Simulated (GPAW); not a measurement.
# LaBe (Pm-3m) in GPAW: a series of runs

Runs on LaBe. Level: PBE. Tasks: relaxation of cell and atoms.

Program: GPAW 26.7.0. These are calculated values, not measurements. Logs are shortened: lines on timing, memory, paths and dates and some standing lists are left out, and cuts for length are marked. The log counts tension as positive stress, the text compression.

## Step 1: The crystal as given

The structure is cubic, space group Pm-3m (No. 221). Conventional cell: a = 3.599 Å, b = 3.599 Å, c = 3.599 Å, α = 90.00°, β = 90.00°, γ = 90.00°. La (site symmetry m-3m) has 8 Be at 3.12 Å as nearest neighbours. Be (site symmetry m-3m) is surrounded by 8 La at 3.12 Å.

The cell was built by a generator and needn't be a form met in nature.

## Step 2: Relaxation of cell and atoms, PBE, target pressure 20 GPa, at which the enthalpy is minimised

run.py reads:

```python
from ase.filters import FrechetCellFilter
from ase.io import read, write
from ase.optimize import BFGS
from ase.units import GPa
from gpaw import GPAW, PW

atoms = read('POSCAR')

calc = GPAW(mode=PW(800),
            xc='PBE',
            kpts={'size': (7, 7, 7), 'gamma': True},
            occupations={'name': 'fermi-dirac', 'width': 0.05},
            nbands=19,
            convergence={'density': 1e-05, 'forces': 0.0001},
            maxiter=150,
            txt='gpaw.txt')
atoms.calc = calc
opt = BFGS(FrechetCellFilter(atoms, scalar_pressure=20 * GPa), trajectory='relax.traj', logfile='-')
done = opt.run(fmax=0.02, steps=60)
calc.write('gs.gpw')
write('result.traj', atoms)
print('Converged:', done)
print('Cell:', atoms.cell.cellpar().round(4))
print('Volume:', round(atoms.get_volume(), 4))
print(atoms.get_scaled_positions().round(5))
```

POSCAR reads:

```
LaBe
1.0
    3.5986300000      0.0000000000      0.0000000000
    0.0000000000      3.5986300000      0.0000000000
    0.0000000000      0.0000000000      3.5986300000
La Be
1 1
Direct
    0.0000000000      0.0000000000      0.0000000000
    0.5000000000      0.5000000000      0.5000000000
```

Potentials or basis: GPAW PAW data sets (gpaw-data 1.2.1), pw.

The run is started by

```bash
$ OMP_NUM_THREADS=1 python run.py
```

gpaw.txt:

```text
__  _  _
 | _ |_)|_||  |
 |__||  | ||/\| - 26.7.0

Input parameters:
  mode=PW(ecut=800.0),
  convergence={'density': 1e-05, 'forces': 0.0001},
  kpts=MonkhorstPack(size=(7, 7, 7), gamma=True),
  maxiter=150,
  nbands=19,
  occupations=Occupations(name='fermi-dirac', width=0.05),
  xc=XC(name='PBE')

Diagonalizing LCAO Hamiltonian
Converting LCAO to pw mode
   .--------.
  /|        |
 * |        |
 | |  Be    |
 | .--------.
 |/        /
 La-------*

Atoms  # Å, Bohr magnetons
|   | symbol |        x |        y |        z |    initial magnetic moments |
|---|--------|----------|----------|----------|-----------------------------|
| 0 |     La | 0.000000 | 0.000000 | 0.000000 | ( 0.0000,  0.0000,  0.0000) |
| 1 |     Be | 1.799315 | 1.799315 | 1.799315 | ( 0.0000,  0.0000,  0.0000) |

Unit cell  # Å
| periodic |        x |        y |        z |  lengths |    angles |
|----------|----------|----------|----------|----------|-----------|
|      yes | 3.598630 | 0.000000 | 0.000000 | 3.598630 | 90.000000 |
|      yes | 0.000000 | 3.598630 | 0.000000 | 3.598630 | 90.000000 |
|      yes | 0.000000 | 0.000000 | 3.598630 | 3.598630 | 90.000000 |

Number of symmetries: 48
Symmetry operations  # r_c * U_cc + t_c -> r_c
|    | kind |            matrix            |
|----|------|------------------------------|
|  0 |  E   |  1, 0, 0,  0, 1, 0,  0, 0, 1 |
|  1 |  σ   |  1, 0, 0,  0, 1, 0,  0, 0,-1 |
|  2 |  σ   |  1, 0, 0,  0, 0, 1,  0, 1, 0 |
|  3 |  C4  |  1, 0, 0,  0, 0, 1,  0,-1, 0 |
|  4 |  C4  |  1, 0, 0,  0, 0,-1,  0, 1, 0 |
|  5 |  σ   |  1, 0, 0,  0, 0,-1,  0,-1, 0 |
|  6 |  σ   |  1, 0, 0,  0,-1, 0,  0, 0, 1 |
|  7 |  C2  |  1, 0, 0,  0,-1, 0,  0, 0,-1 |
|  8 |  σ   |  0, 1, 0,  1, 0, 0,  0, 0, 1 |
[... 229 lines left out ...]
Stress tensor  # eV/Ang^3
|         x |         y |         z |
|-----------|-----------|-----------|
| -0.002177 |  0.000000 |  0.000000 |
|  0.000000 | -0.002177 |  0.000000 |
|  0.000000 |  0.000000 | -0.002177 |

Forces  # eV/Ang
|        x |       y |       z |
|----------|---------|---------|
| -0.00000 | 0.00000 | 0.00000 |  # La   0
|  0.00000 | 0.00000 | 0.00000 |  # Be   1

Interpolating wave functions to new cell

             Be

       La

Atoms  # Å, Bohr magnetons
|   | symbol |         x |        y |        z |    initial magnetic moments |
|---|--------|-----------|----------|----------|-----------------------------|
| 0 |     La | -0.000000 | 0.000000 | 0.000000 | ( 0.0000,  0.0000,  0.0000) |
| 1 |     Be |  1.762956 | 1.762956 | 1.762956 | ( 0.0000,  0.0000,  0.0000) |

Unit cell  # Å
| periodic |         x |         y |        z |  lengths |    angles |
|----------|-----------|-----------|----------|----------|-----------|
|      yes |  3.525911 | -0.000000 | 0.000000 | 3.525911 | 90.000000 |
|      yes | -0.000000 |  3.525911 | 0.000000 | 3.525911 | 90.000000 |
|      yes |  0.000000 |  0.000000 | 3.525911 | 3.525911 | 90.000000 |

Number of symmetries: 48
Symmetry operations  # r_c * U_cc + t_c -> r_c
|    | kind |            matrix            |
|----|------|------------------------------|
|  0 |  E   |  1, 0, 0,  0, 1, 0,  0, 0, 1 |
|  1 |  σ   |  1, 0, 0,  0, 1, 0,  0, 0,-1 |
|  2 |  σ   |  1, 0, 0,  0, 0, 1,  0, 1, 0 |
|  3 |  C4  |  1, 0, 0,  0, 0, 1,  0,-1, 0 |
|  4 |  C4  |  1, 0, 0,  0, 0,-1,  0, 1, 0 |
|  5 |  σ   |  1, 0, 0,  0, 0,-1,  0,-1, 0 |
|  6 |  σ   |  1, 0, 0,  0,-1, 0,  0, 0, 1 |
|  7 |  C2  |  1, 0, 0,  0,-1, 0,  0, 0,-1 |
|  8 |  σ   |  0, 1, 0,  1, 0, 0,  0, 0, 1 |
[... 230 lines left out ...]
Stress tensor  # eV/Ang^3
|         x |         y |         z |
|-----------|-----------|-----------|
| -0.022683 |  0.000000 |  0.000000 |
|  0.000000 | -0.022683 |  0.000000 |
|  0.000000 |  0.000000 | -0.022683 |

Forces  # eV/Ang
|       x |        y |       z |
|---------|----------|---------|
| 0.00000 | -0.00000 | 0.00000 |  # La   0
| 0.00000 |  0.00000 | 0.00000 |  # Be   1

Interpolating wave functions to new cell

            Be

       La

Atoms  # Å, Bohr magnetons
|   | symbol |         x |        y |         z |    initial magnetic moments |
|---|--------|-----------|----------|-----------|-----------------------------|
| 0 |     La | -0.000000 | 0.000000 | -0.000000 | ( 0.0000,  0.0000,  0.0000) |
| 1 |     Be |  1.637523 | 1.637523 |  1.637523 | ( 0.0000,  0.0000,  0.0000) |

Unit cell  # Å
| periodic |         x |         y |        z |  lengths |    angles |
|----------|-----------|-----------|----------|----------|-----------|
|      yes |  3.275045 | -0.000000 | 0.000000 | 3.275045 | 90.000000 |
|      yes | -0.000000 |  3.275045 | 0.000000 | 3.275045 | 90.000000 |
|      yes |  0.000000 | -0.000000 | 3.275045 | 3.275045 | 90.000000 |

Number of symmetries: 48
Symmetry operations  # r_c * U_cc + t_c -> r_c
|    | kind |            matrix            |
|----|------|------------------------------|
|  0 |  E   |  1, 0, 0,  0, 1, 0,  0, 0, 1 |
|  1 |  σ   |  1, 0, 0,  0, 1, 0,  0, 0,-1 |
|  2 |  σ   |  1, 0, 0,  0, 0, 1,  0, 1, 0 |
|  3 |  C4  |  1, 0, 0,  0, 0, 1,  0,-1, 0 |
|  4 |  C4  |  1, 0, 0,  0, 0,-1,  0, 1, 0 |
|  5 |  σ   |  1, 0, 0,  0, 0,-1,  0,-1, 0 |
|  6 |  σ   |  1, 0, 0,  0,-1, 0,  0, 0, 1 |
|  7 |  C2  |  1, 0, 0,  0,-1, 0,  0, 0,-1 |
|  8 |  σ   |  0, 1, 0,  1, 0, 0,  0, 0, 1 |
[... 230 lines left out ...]
Stress tensor  # eV/Ang^3
|         x |         y |         z |
|-----------|-----------|-----------|
| -0.134687 | -0.000000 |  0.000000 |
| -0.000000 | -0.134687 |  0.000000 |
|  0.000000 |  0.000000 | -0.134687 |

Forces  # eV/Ang
|        x |        y |       z |
|----------|----------|---------|
|  0.00000 |  0.00000 | 0.00000 |  # La   0
| -0.00000 | -0.00000 | 0.00000 |  # Be   1

Interpolating wave functions to new cell

            Be

       La

Atoms  # Å, Bohr magnetons
|   | symbol |         x |        y |         z |    initial magnetic moments |
|---|--------|-----------|----------|-----------|-----------------------------|
| 0 |     La | -0.000000 | 0.000000 | -0.000000 | ( 0.0000,  0.0000,  0.0000) |
| 1 |     Be |  1.646221 | 1.646221 |  1.646221 | ( 0.0000,  0.0000,  0.0000) |

Unit cell  # Å
| periodic |        x |         y |         z |  lengths |    angles |
|----------|----------|-----------|-----------|----------|-----------|
|      yes | 3.292442 |  0.000000 |  0.000000 | 3.292442 | 90.000000 |
|      yes | 0.000000 |  3.292442 | -0.000000 | 3.292442 | 90.000000 |
|      yes | 0.000000 | -0.000000 |  3.292442 | 3.292442 | 90.000000 |

Number of symmetries: 48
Symmetry operations  # r_c * U_cc + t_c -> r_c
|    | kind |            matrix            |
|----|------|------------------------------|
|  0 |  E   |  1, 0, 0,  0, 1, 0,  0, 0, 1 |
|  1 |  σ   |  1, 0, 0,  0, 1, 0,  0, 0,-1 |
|  2 |  σ   |  1, 0, 0,  0, 0, 1,  0, 1, 0 |
|  3 |  C4  |  1, 0, 0,  0, 0, 1,  0,-1, 0 |
|  4 |  C4  |  1, 0, 0,  0, 0,-1,  0, 1, 0 |
|  5 |  σ   |  1, 0, 0,  0, 0,-1,  0,-1, 0 |
|  6 |  σ   |  1, 0, 0,  0,-1, 0,  0, 0, 1 |
|  7 |  C2  |  1, 0, 0,  0,-1, 0,  0, 0,-1 |
|  8 |  σ   |  0, 1, 0,  1, 0, 0,  0, 0, 1 |
[... 228 lines left out ...]
Stress tensor  # eV/Ang^3
|         x |         y |         z |
|-----------|-----------|-----------|
| -0.123982 |  0.000000 |  0.000000 |
|  0.000000 | -0.123982 |  0.000000 |
|  0.000000 |  0.000000 | -0.123982 |

Forces  # eV/Ang
|        x |        y |       z |
|----------|----------|---------|
| -0.00000 | -0.00000 | 0.00000 |  # La   0
|  0.00000 |  0.00000 | 0.00000 |  # Be   1

# Writing to gs.gpw (mode='')
```

Wall time 63 s (1 thread of Arm Neoverse V1, shared host); peak memory 0.24 GiB.

Results:

```
Free energy                                            : -7.3919 eV
Relaxed volume                                         : 17.85 Å³/atom
Relaxed cell                                           : a = 3.292 Å, b = 3.292 Å, c = 3.292 Å, α = 90.00°, β = 90.00°, γ = 90.00°
Space group after relaxing (to 0.05 Å)                 : Pm-3m (No. 221)
Energy change on relaxing (the enthalpy is what falls) : +288.5 meV/atom
Ionic steps                                            : 4
Pressure after relaxing                                : 19.9 GPa
Band gap on the k mesh                                 : none (metal or under the smearing width)
```

The path:
```tsv
step	energy change (eV)	largest force (eV/Å)	pressure (GPa)	volume (Å³)
1	0.0000	0.0000	0.35	46.60
2	0.0324	0.0000	3.63	43.83
3	0.6496	0.0000	21.58	35.13
4	0.5770	0.0000	19.86	35.69
```

Final structure:
```xyz
2
Lattice="3.2924 0.0000 0.0000 0.0000 3.2924 0.0000 0.0000 0.0000 3.2924" Properties=species:S:1:pos:R:3 pbc="T T T"
La    0.0000    0.0000    0.0000
Be    1.6462    1.6462    1.6462
```

Levels at points of the mesh, in eV from the Fermi level:
| k point | band 3 | band 4 | band 5 | band 6 | band 7 | band 8 | band 9 | band 10 |
| --- | --- | --- | --- | --- | --- | --- | --- | --- |
| (0.00, 0.00, 0.00) | -14.83 | -14.83 | -5.09 | -0.93 | -0.93 | 2.65 | 2.65 | 2.65 |

Caveat: one-centre terms of the f shell are cut off; the real-space grid changes only in steps as the cell moves; the volume moved by over 15 % at a fixed basis, so the end points are rough. The run has no spin-orbit coupling, so splittings on La are missing.

## Step 3: Relaxation of cell and atoms, PBE, target pressure 30 GPa, at which the enthalpy is minimised

Changes to run.py since step 2:

```diff
@@ -1,3 +1,4 @@
+from ase import Atoms
 from ase.filters import FrechetCellFilter
-from ase.io import read, write
+from ase.io import write
 from ase.optimize import BFGS
@@ -6,3 +7,9 @@
 
-atoms = read('POSCAR')
+atoms = Atoms(['La', 'Be'],
+              cell=[[3.59863, 0.0, 0.0],
+                    [0.0, 3.59863, 0.0],
+                    [0.0, 0.0, 3.59863]],
+              scaled_positions=[[0.0, 0.0, 0.0],
+                                [0.5, 0.5, 0.5]],
+              pbc=True)
 
@@ -17,3 +24,3 @@
 atoms.calc = calc
-opt = BFGS(FrechetCellFilter(atoms, scalar_pressure=20 * GPa), trajectory='relax.traj', logfile='-')
+opt = BFGS(FrechetCellFilter(atoms, scalar_pressure=30 * GPa), trajectory='relax.traj', logfile='-')
 done = opt.run(fmax=0.02, steps=60)
```

Potentials or basis: GPAW PAW data sets (gpaw-data 1.2.1), pw.

The run is started by

```bash
$ OMP_NUM_THREADS=1 python run.py
```

It took 73 s on 1 thread of Arm Neoverse V1, shared host; peak memory 0.28 GiB.

Results (log left out):

| Property | Result |
| --- | --- |
| Free energy | -6.9482 eV |
| Relaxed volume | 16.40 Å³/atom |
| Relaxed cell | a = 3.201 Å, b = 3.201 Å, c = 3.201 Å, α = 90.00°, β = 90.00°, γ = 90.00° |
| Space group after relaxing (to 0.05 Å) | Pm-3m (No. 221) |
| Energy change on relaxing (the enthalpy is what falls) | +510.4 meV/atom |
| Ionic steps | 5 |
| Pressure after relaxing | 30.0 GPa |
| Band gap on the k mesh | none (metal or under the smearing width) |

Step by step:
```csv
step,energy change (eV),largest force (eV/Å),pressure (GPa),volume (Å³)
1,0.0000,0.0000,0.35,46.60
2,0.0705,0.0000,5.55,42.49
3,1.1569,0.0000,32.96,32.12
4,1.0075,0.0000,29.71,32.88
5,1.0208,0.0000,30.00,32.81
```

Final structure:
```yaml
crystal:
  lattice:
    - [3.20129, 0.00000, 0.00000]
    - [0.00000, 3.20129, 0.00000]
    - [0.00000, 0.00000, 3.20129]
  atoms:
    - { symbol: La, position: [0.00000, 0.00000, 0.00000] }
    - { symbol: Be, position: [0.50000, 0.50000, 0.50000] }
```

Levels at points of the mesh, in eV from the Fermi level:
| k point | band 5 | band 6 | band 7 | band 8 | band 9 | band 10 |
| --- | --- | --- | --- | --- | --- | --- |
| (0.00, 0.00, 0.00) | -4.99 | -1.11 | -1.11 | 2.86 | 2.86 | 2.86 |

Caveat: one-centre terms of the f shell are cut off; the real-space grid changes only in steps as the cell moves; the volume moved by over 15 % at a fixed basis, so the end points are rough.
